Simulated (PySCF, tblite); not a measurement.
# C2H16Cl2NSi4+, a complex of two parts: infrared bands, NMR shifts and interaction energy, part 3 of 4

tblite 0.8.0 and PySCF 2.14.0. Atoms count from 0, parts from 1.

## 6. NMR shieldings: mPW1PW91/def2-SVP in cyclohexane

What the job is given:

```
{"job": {"kind": "nmr", "xc": "mPW1PW91", "basis": "def2-SVP", "pop": true, "solvent": "cyclohexane"}, "charge": 1, "multiplicity": 1, "parts": [{"atoms": "0-16", "charge": 0, "multiplicity": 1}, {"atoms": "17-24", "charge": 1, "multiplicity": 1}]}
Si     0.958629     2.136779     2.427610
Si    -0.396859     0.923698     0.929693
Si    -2.517504     0.334617     1.780573
C      0.560915    -0.786388     0.782171
Cl     2.199965    -0.619556     0.100237
Si    -0.342435     1.838742    -1.233378
Cl    -1.287711     3.616665    -1.038493
H      0.251604     3.140045     3.203699
H      1.649845     1.261582     3.415059
H      2.113338     2.811049     1.798914
H     -2.381647    -0.116710     3.166976
H     -3.356418     1.527507     1.736193
H     -3.121562    -0.738359     0.991299
H      0.681225    -1.292100     1.737448
H      0.048679    -1.466815     0.104639
H      1.008946     2.099019    -1.740352
H     -1.037358     1.033120    -2.234990
C      5.098032     1.390447     1.348234
N      4.187727     0.507606     2.104276
H      5.820075     1.859709     2.012829
H      4.519046     2.162711     0.849998
H      5.629578     0.812845     0.596661
H      4.713691    -0.228728     2.583131
H      3.642019     1.045057     2.791818
H      3.485608     0.061347     1.436337
```

Level: GIAO mPW1PW91/def2-SVP NMR shielding, non-relativistic, IEF-PCM cyclohexane.

Output:

```text
coarse grid: 22904 points
cycle   1  E = -2217.8371677051  dE =  3.807e-01  |g| = 3.406e-01  |ddm| = 4.558e+00
cycle   2  E = -2217.8461118643  dE = -8.944e-03  |g| = 3.121e-01  |ddm| = 9.661e-01
cycle   3  E = -2217.8736264326  dE = -2.751e-02  |g| = 5.139e-02  |ddm| = 4.929e-01
cycle   4  E = -2217.8742744116  dE = -6.480e-04  |g| = 1.594e-02  |ddm| = 7.112e-02
cycle   5  E = -2217.8743354566  dE = -6.104e-05  |g| = 4.836e-03  |ddm| = 2.031e-02
cycle   6  E = -2217.8743413601  dE = -5.904e-06  |g| = 1.381e-03  |ddm| = 6.248e-03
final grid: 190560 points
cycle   7  E = -2218.1180553180  dE = -3.089e-05  |g| = 6.112e-03  |ddm| = 2.735e-02
cycle   8  E = -2218.1180505478  dE =  4.770e-06  |g| = 7.523e-03  |ddm| = 1.158e-02
cycle   9  E = -2218.1180647415  dE = -1.419e-05  |g| = 6.984e-04  |ddm| = 6.745e-03
cycle  10  E = -2218.1180648695  dE = -1.280e-07  |g| = 1.448e-04  |ddm| = 9.074e-04
cycle  11  E = -2218.1180648745  dE = -5.060e-09  |g| = 4.600e-05  |ddm| = 1.764e-04
cycle  12  E = -2218.1180648750  dE = -4.775e-10  |g| = 1.469e-05  |ddm| = 5.891e-05
converged SCF energy = -2218.1180648750

GIAO shielding tensors (ppm)
atom      isotropic    diamagn.    paramagn.     s11        s22        s33       span
  0 Si     501.566     882.839    -381.273    467.885    500.903    535.909     68.025
  1 Si     473.536     885.547    -412.010    436.931    455.691    527.987     91.056
  2 Si     506.190     880.873    -374.683    487.301    508.365    522.904     35.602
  3 C      158.955     253.481     -94.526    125.262    151.217    200.386     75.124
  4 Cl     930.568    1152.642    -222.074    850.775    879.561   1061.369    210.595
  5 Si     428.845     880.929    -452.084    392.423    402.722    491.388     98.965
  6 Cl    1070.263    1147.727     -77.463    976.906   1099.446   1134.438    157.532
  7 H       27.935      29.746      -1.811     24.042     25.528     34.236     10.194
  8 H       28.452      33.860      -5.407     25.167     27.607     32.582      7.415
  9 H       28.028      33.604      -5.576     25.093     26.698     32.294      7.200
 10 H       28.114      29.987      -1.872     24.166     26.509     33.669      9.503
 11 H       27.977      29.499      -1.522     24.060     26.439     33.431      9.372
 12 H       28.051      30.344      -2.293     24.423     25.883     33.847      9.424
 13 H       28.662      35.355      -6.693     22.717     28.780     34.489     11.772
 14 H       28.383      34.883      -6.500     21.899     28.413     34.837     12.937
 15 H       26.055      31.546      -5.491     21.570     26.359     30.236      8.666
 16 H       26.149      31.006      -4.857     21.984     25.258     31.204      9.220
 17 C      170.072     238.957     -68.885    155.898    156.555    197.763     41.865
 18 N      225.418     318.426     -93.008    215.716    227.275    233.263     17.547
 19 H       28.861      18.893       9.968     24.468     25.926     36.188     11.721
 20 H       28.771      30.687      -1.916     23.789     29.170     33.355      9.567
 21 H       29.043      25.909       3.134     24.866     26.758     35.506     10.640
 22 H       27.575      24.863       2.711     20.517     24.263     37.944     17.426
 23 H       26.694      32.454      -5.760     20.028     23.058     36.996     16.968
 24 H       21.499      38.641     -17.142      9.429     11.021     44.047     34.618

== part 1 alone, relaxed ==
coarse grid: 17032 points
cycle   1  E = -2121.6657075660  dE =  9.780e-02  |g| = 2.989e-01  |ddm| = 3.865e+00
cycle   2  E = -2121.6686734997  dE = -2.966e-03  |g| = 2.805e-01  |ddm| = 9.179e-01
cycle   3  E = -2121.6928075523  dE = -2.413e-02  |g| = 3.814e-02  |ddm| = 5.068e-01
cycle   4  E = -2121.6932145742  dE = -4.070e-04  |g| = 1.653e-02  |ddm| = 7.257e-02
cycle   5  E = -2121.6932871766  dE = -7.260e-05  |g| = 4.961e-03  |ddm| = 2.171e-02
cycle   6  E = -2121.6932939535  dE = -6.777e-06  |g| = 8.980e-04  |ddm| = 6.478e-03
final grid: 136128 points
cycle   7  E = -2121.9299475772  dE = -1.162e-05  |g| = 3.486e-03  |ddm| = 2.190e-02
cycle   8  E = -2121.9299450495  dE =  2.528e-06  |g| = 4.643e-03  |ddm| = 7.750e-03
cycle   9  E = -2121.9299509167  dE = -5.867e-06  |g| = 3.827e-04  |ddm| = 4.523e-03
cycle  10  E = -2121.9299509580  dE = -4.128e-08  |g| = 7.044e-05  |ddm| = 7.109e-04
cycle  11  E = -2121.9299509593  dE = -1.367e-09  |g| = 3.001e-05  |ddm| = 1.521e-04
cycle  12  E = -2121.9299509597  dE = -3.220e-10  |g| = 3.996e-06  |ddm| = 5.519e-05
converged SCF energy = -2121.9299509597

GIAO shielding tensors (ppm)
atom      isotropic    diamagn.    paramagn.     s11        s22        s33       span
  0 Si     503.935     880.321    -376.387    483.896    500.161    527.747     43.851
  1 Si     474.659     883.037    -408.378    442.411    447.966    533.599     91.188
  2 Si     509.326     880.672    -371.346    491.241    504.671    532.065     40.823
  3 C      163.857     249.523     -85.666    138.408    152.001    201.162     62.754
  4 Cl     910.030    1147.084    -237.054    810.211    834.166   1085.713    275.502
  5 Si     426.336     878.929    -452.593    386.630    405.341    487.038    100.408
  6 Cl    1071.293    1147.901     -76.608    974.732   1110.503   1128.643    153.911
  7 H       28.204      29.709      -1.506     24.616     26.347     33.648      9.032
  8 H       28.186      29.626      -1.441     24.812     25.731     34.013      9.201
  9 H       27.880      29.379      -1.499     24.331     26.284     33.026      8.695
 10 H       28.410      29.739      -1.329     24.727     26.467     34.036      9.310
 11 H       28.355      29.724      -1.369     24.873     26.303     33.888      9.015
 12 H       28.193      29.636      -1.442     24.355     26.612     33.613      9.258
 13 H       28.973      31.527      -2.554     23.177     28.689     35.053     11.876
 14 H       28.814      31.482      -2.668     22.938     28.820     34.685     11.746
 15 H       26.167      28.740      -2.573     21.654     26.195     30.651      8.997
 16 H       26.248      28.930      -2.682     21.919     25.641     31.185      9.267

== part 2 alone, relaxed ==
coarse grid: 5872 points
cycle   1  E = -96.1624856677  dE =  2.257e-01  |g| = 1.944e-01  |ddm| = 2.379e+00
cycle   2  E = -96.1672691695  dE = -4.784e-03  |g| = 1.811e-01  |ddm| = 3.722e-01
cycle   3  E = -96.1740988930  dE = -6.830e-03  |g| = 3.301e-02  |ddm| = 1.319e-01
cycle   4  E = -96.1743054261  dE = -2.065e-04  |g| = 4.190e-03  |ddm| = 2.233e-02
cycle   5  E = -96.1743089869  dE = -3.561e-06  |g| = 1.860e-03  |ddm| = 4.754e-03
final grid: 54432 points
cycle   6  E = -96.1820861098  dE = -1.645e-05  |g| = 3.118e-03  |ddm| = 9.541e-03
cycle   7  E = -96.1820856892  dE =  4.205e-07  |g| = 3.508e-03  |ddm| = 4.561e-03
cycle   8  E = -96.1820883364  dE = -2.647e-06  |g| = 2.242e-04  |ddm| = 2.366e-03
cycle   9  E = -96.1820883457  dE = -9.277e-09  |g| = 9.418e-05  |ddm| = 2.154e-04
cycle  10  E = -96.1820883477  dE = -1.978e-09  |g| = 1.692e-05  |ddm| = 7.627e-05
cycle  11  E = -96.1820883478  dE = -6.560e-11  |g| = 4.568e-07  |ddm| = 1.186e-05
converged SCF energy = -96.1820883478

GIAO shielding tensors (ppm)
atom      isotropic    diamagn.    paramagn.     s11        s22        s33       span
  0 C      167.533     245.393     -77.860    152.236    152.271    198.091     45.855
  1 N      234.108     309.602     -75.493    233.703    233.729    234.893      1.190
  2 H       28.564      28.486       0.078     24.573     26.463     34.656     10.084
  3 H       28.566      28.490       0.076     24.574     26.466     34.658     10.084
  4 H       28.567      28.490       0.077     24.578     26.466     34.657     10.079
  5 H       26.744      27.099      -0.355     20.223     22.867     37.141     16.918
  6 H       26.742      27.099      -0.356     20.226     22.862     37.138     16.912
  7 H       26.740      27.095      -0.355     20.219     22.863     37.137     16.918
```

Wall time 3.3 min (1 thread of Intel Xeon at 2.70GHz, shared host); peak memory 1.4 GiB.

In short: σ C3 159.0, C17 170.1, Si5 428.8, Si1 473.5, H24 21.50, H15 26.05 ppm.

## 7. NMR shieldings: HF/cc-pVDZ in water

The job, as its differences from that of step 6:

```diff
@@ -1,2 +1,2 @@
-{"job": {"kind": "nmr", "xc": "mPW1PW91", "basis": "def2-SVP", "pop": true, "solvent": "cyclohexane"}, "charge": 1, "multiplicity": 1, "parts": [{"atoms": "0-16", "charge": 0, "multiplicity": 1}, {"atoms": "17-24", "charge": 1, "multiplicity": 1}]}
+{"job": {"kind": "nmr", "xc": "HF", "basis": "cc-pVDZ", "pop": false, "solvent": "water"}, "charge": 1, "multiplicity": 1, "parts": [{"atoms": "0-16", "charge": 0, "multiplicity": 1}, {"atoms": "17-24", "charge": 1, "multiplicity": 1}]}
 Si     0.958629     2.136779     2.427610
```

With the program's defaults for keys left out, this is: GIAO HF/cc-pVDZ NMR shielding, non-relativistic, IEF-PCM water.

Output:

```text
final grid: 190560 points
cycle   1  E = -2214.0013790047  dE =  8.041e-01  |g| = 6.176e-01  |ddm| = 7.347e+00
cycle   2  E = -2214.1375946900  dE = -1.362e-01  |g| = 2.728e-01  |ddm| = 1.916e+00
cycle   3  E = -2214.1574566781  dE = -1.986e-02  |g| = 6.633e-02  |ddm| = 6.136e-01
cycle   4  E = -2214.1597235223  dE = -2.267e-03  |g| = 1.422e-02  |ddm| = 1.955e-01
cycle   5  E = -2214.1598274754  dE = -1.040e-04  |g| = 3.994e-03  |ddm| = 4.927e-02
cycle   6  E = -2214.1598394856  dE = -1.201e-05  |g| = 1.138e-03  |ddm| = 1.675e-02
cycle   7  E = -2214.1598404664  dE = -9.808e-07  |g| = 3.415e-04  |ddm| = 5.339e-03
cycle   8  E = -2214.1598405483  dE = -8.197e-08  |g| = 1.179e-04  |ddm| = 1.481e-03
cycle   9  E = -2214.1598405580  dE = -9.662e-09  |g| = 3.352e-05  |ddm| = 4.667e-04
cycle  10  E = -2214.1598405591  dE = -1.136e-09  |g| = 9.958e-06  |ddm| = 1.634e-04
cycle  11  E = -2214.1598405592  dE = -1.119e-10  |g| = 2.628e-06  |ddm| = 5.336e-05
converged SCF energy = -2214.1598405592

GIAO shielding tensors (ppm)
atom      isotropic    diamagn.    paramagn.     s11        s22        s33       span
  0 Si     534.917     881.770    -346.852    514.498    534.186    556.068     41.570
  1 Si     501.962     884.396    -382.434    470.646    488.404    546.837     76.191
  2 Si     542.330     880.514    -338.184    531.239    545.201    550.550     19.310
  3 C      170.926     250.259     -79.333    139.653    161.451    211.676     72.023
  4 Cl     982.748    1153.405    -170.657    925.426    960.911   1061.907    136.481
  5 Si     479.522     880.454    -400.933    452.437    461.141    524.987     72.550
  6 Cl    1101.152    1149.157     -48.005   1038.330   1109.065   1156.062    117.732
  7 H       28.850      30.411      -1.561     24.914     26.380     35.255     10.341
  8 H       28.597      33.502      -4.906     25.100     27.548     33.143      8.043
  9 H       28.483      33.235      -4.752     25.450     26.952     33.048      7.598
 10 H       28.750      30.554      -1.803     24.777     26.930     34.544      9.767
 11 H       28.780      30.139      -1.359     24.824     27.165     34.351      9.527
 12 H       28.719      30.931      -2.211     24.991     26.482     34.685      9.695
 13 H       28.917      34.791      -5.874     23.041     28.626     35.083     12.043
 14 H       28.881      34.385      -5.504     22.366     28.621     35.655     13.289
 15 H       27.034      31.461      -4.426     22.460     27.047     31.595      9.135
 16 H       27.199      31.169      -3.970     22.877     26.037     32.683      9.806
 17 C      177.903     236.139     -58.236    164.126    164.880    204.703     40.577
 18 N      239.135     314.561     -75.425    228.784    241.305    247.317     18.534
 19 H       29.082      20.066       9.016     24.565     26.037     36.643     12.077
 20 H       29.109      30.324      -1.215     24.004     29.480     33.842      9.838
 21 H       29.253      26.216       3.036     24.908     26.955     35.895     10.987
 22 H       27.164      25.046       2.118     19.752     23.392     38.348     18.596
 23 H       26.796      31.326      -4.530     19.982     23.071     37.334     17.352
 24 H       21.797      37.078     -15.281      9.663     11.091     44.635     34.972

== part 1 alone, relaxed ==
final grid: 136128 points
cycle   1  E = -2118.3639943231  dE =  3.401e-01  |g| = 4.829e-01  |ddm| = 6.063e+00
cycle   2  E = -2118.4578199962  dE = -9.383e-02  |g| = 2.075e-01  |ddm| = 1.676e+00
cycle   3  E = -2118.4715451160  dE = -1.373e-02  |g| = 5.644e-02  |ddm| = 5.169e-01
cycle   4  E = -2118.4734063662  dE = -1.861e-03  |g| = 1.344e-02  |ddm| = 1.713e-01
cycle   5  E = -2118.4734973675  dE = -9.100e-05  |g| = 3.151e-03  |ddm| = 4.791e-02
cycle   6  E = -2118.4735056805  dE = -8.313e-06  |g| = 8.822e-04  |ddm| = 1.567e-02
cycle   7  E = -2118.4735063739  dE = -6.934e-07  |g| = 2.226e-04  |ddm| = 4.863e-03
cycle   8  E = -2118.4735064248  dE = -5.093e-08  |g| = 6.096e-05  |ddm| = 1.255e-03
cycle   9  E = -2118.4735064287  dE = -3.914e-09  |g| = 1.709e-05  |ddm| = 3.203e-04
cycle  10  E = -2118.4735064290  dE = -3.188e-10  |g| = 5.519e-06  |ddm| = 8.690e-05
converged SCF energy = -2118.4735064290

GIAO shielding tensors (ppm)
atom      isotropic    diamagn.    paramagn.     s11        s22        s33       span
  0 Si     539.822     879.377    -339.555    528.018    540.800    550.648     22.631
  1 Si     501.523     881.902    -380.379    473.010    480.735    550.825     77.815
  2 Si     542.671     879.679    -337.009    531.511    542.461    554.039     22.528
  3 C      173.938     246.181     -72.243    147.396    161.036    213.381     65.985
  4 Cl     994.393    1147.391    -152.998    932.188    943.429   1107.562    175.374
  5 Si     476.493     878.274    -401.782    446.352    463.207    519.919     73.566
  6 Cl    1100.125    1149.132     -49.008   1039.271   1114.440   1146.663    107.392
  7 H       28.816      29.971      -1.155     25.123     26.802     34.524      9.401
  8 H       28.694      29.861      -1.167     25.217     26.139     34.725      9.508
  9 H       28.563      29.697      -1.134     24.939     26.925     33.824      8.885
 10 H       28.881      29.983      -1.102     25.019     26.826     34.799      9.779
 11 H       28.957      30.041      -1.084     25.385     26.776     34.710      9.325
 12 H       28.784      29.966      -1.182     24.876     27.118     34.357      9.481
 13 H       29.149      31.032      -1.883     23.334     28.482     35.631     12.297
 14 H       29.033      30.956      -1.923     23.127     28.614     35.359     12.231
 15 H       27.143      29.051      -1.908     22.515     26.908     32.005      9.490
 16 H       27.156      29.191      -2.036     22.705     26.255     32.507      9.802

== part 2 alone, relaxed ==
final grid: 54432 points
cycle   1  E = -95.6479609145  dE =  3.593e-01  |g| = 4.199e-01  |ddm| = 4.122e+00
cycle   2  E = -95.6949842583  dE = -4.702e-02  |g| = 2.030e-01  |ddm| = 1.017e+00
cycle   3  E = -95.7030804008  dE = -8.096e-03  |g| = 3.170e-02  |ddm| = 3.766e-01
cycle   4  E = -95.7034276666  dE = -3.473e-04  |g| = 5.395e-03  |ddm| = 9.812e-02
cycle   5  E = -95.7034370328  dE = -9.366e-06  |g| = 1.692e-03  |ddm| = 1.231e-02
cycle   6  E = -95.7034380915  dE = -1.059e-06  |g| = 3.678e-04  |ddm| = 3.693e-03
cycle   7  E = -95.7034381838  dE = -9.224e-08  |g| = 9.031e-05  |ddm| = 1.098e-03
cycle   8  E = -95.7034381897  dE = -5.932e-09  |g| = 1.242e-05  |ddm| = 3.258e-04
cycle   9  E = -95.7034381898  dE = -9.672e-11  |g| = 2.045e-06  |ddm| = 4.996e-05
converged SCF energy = -95.7034381898

GIAO shielding tensors (ppm)
atom      isotropic    diamagn.    paramagn.     s11        s22        s33       span
  0 C      175.664     242.834     -67.170    161.205    161.244    204.544     43.339
  1 N      246.242     306.882     -60.640    244.481    247.100    247.144      2.663
  2 H       28.944      28.737       0.208     24.822     26.785     35.225     10.403
  3 H       28.947      28.741       0.206     24.824     26.790     35.228     10.404
  4 H       28.946      28.739       0.207     24.826     26.787     35.225     10.399
  5 H       26.701      26.903      -0.202     19.911     22.539     37.654     17.742
  6 H       26.701      26.904      -0.202     19.915     22.536     37.653     17.738
  7 H       26.698      26.899      -0.201     19.908     22.536     37.650     17.742
```

Wall time 1.8 min (1 thread of Intel Xeon at 2.70GHz, shared host); peak memory 1.3 GiB.

In short: σ C3 170.9, C17 177.9, Si5 479.5, Si1 502.0, H24 21.80, H23 26.80 ppm.

(Part 3 of 4 ends here.)
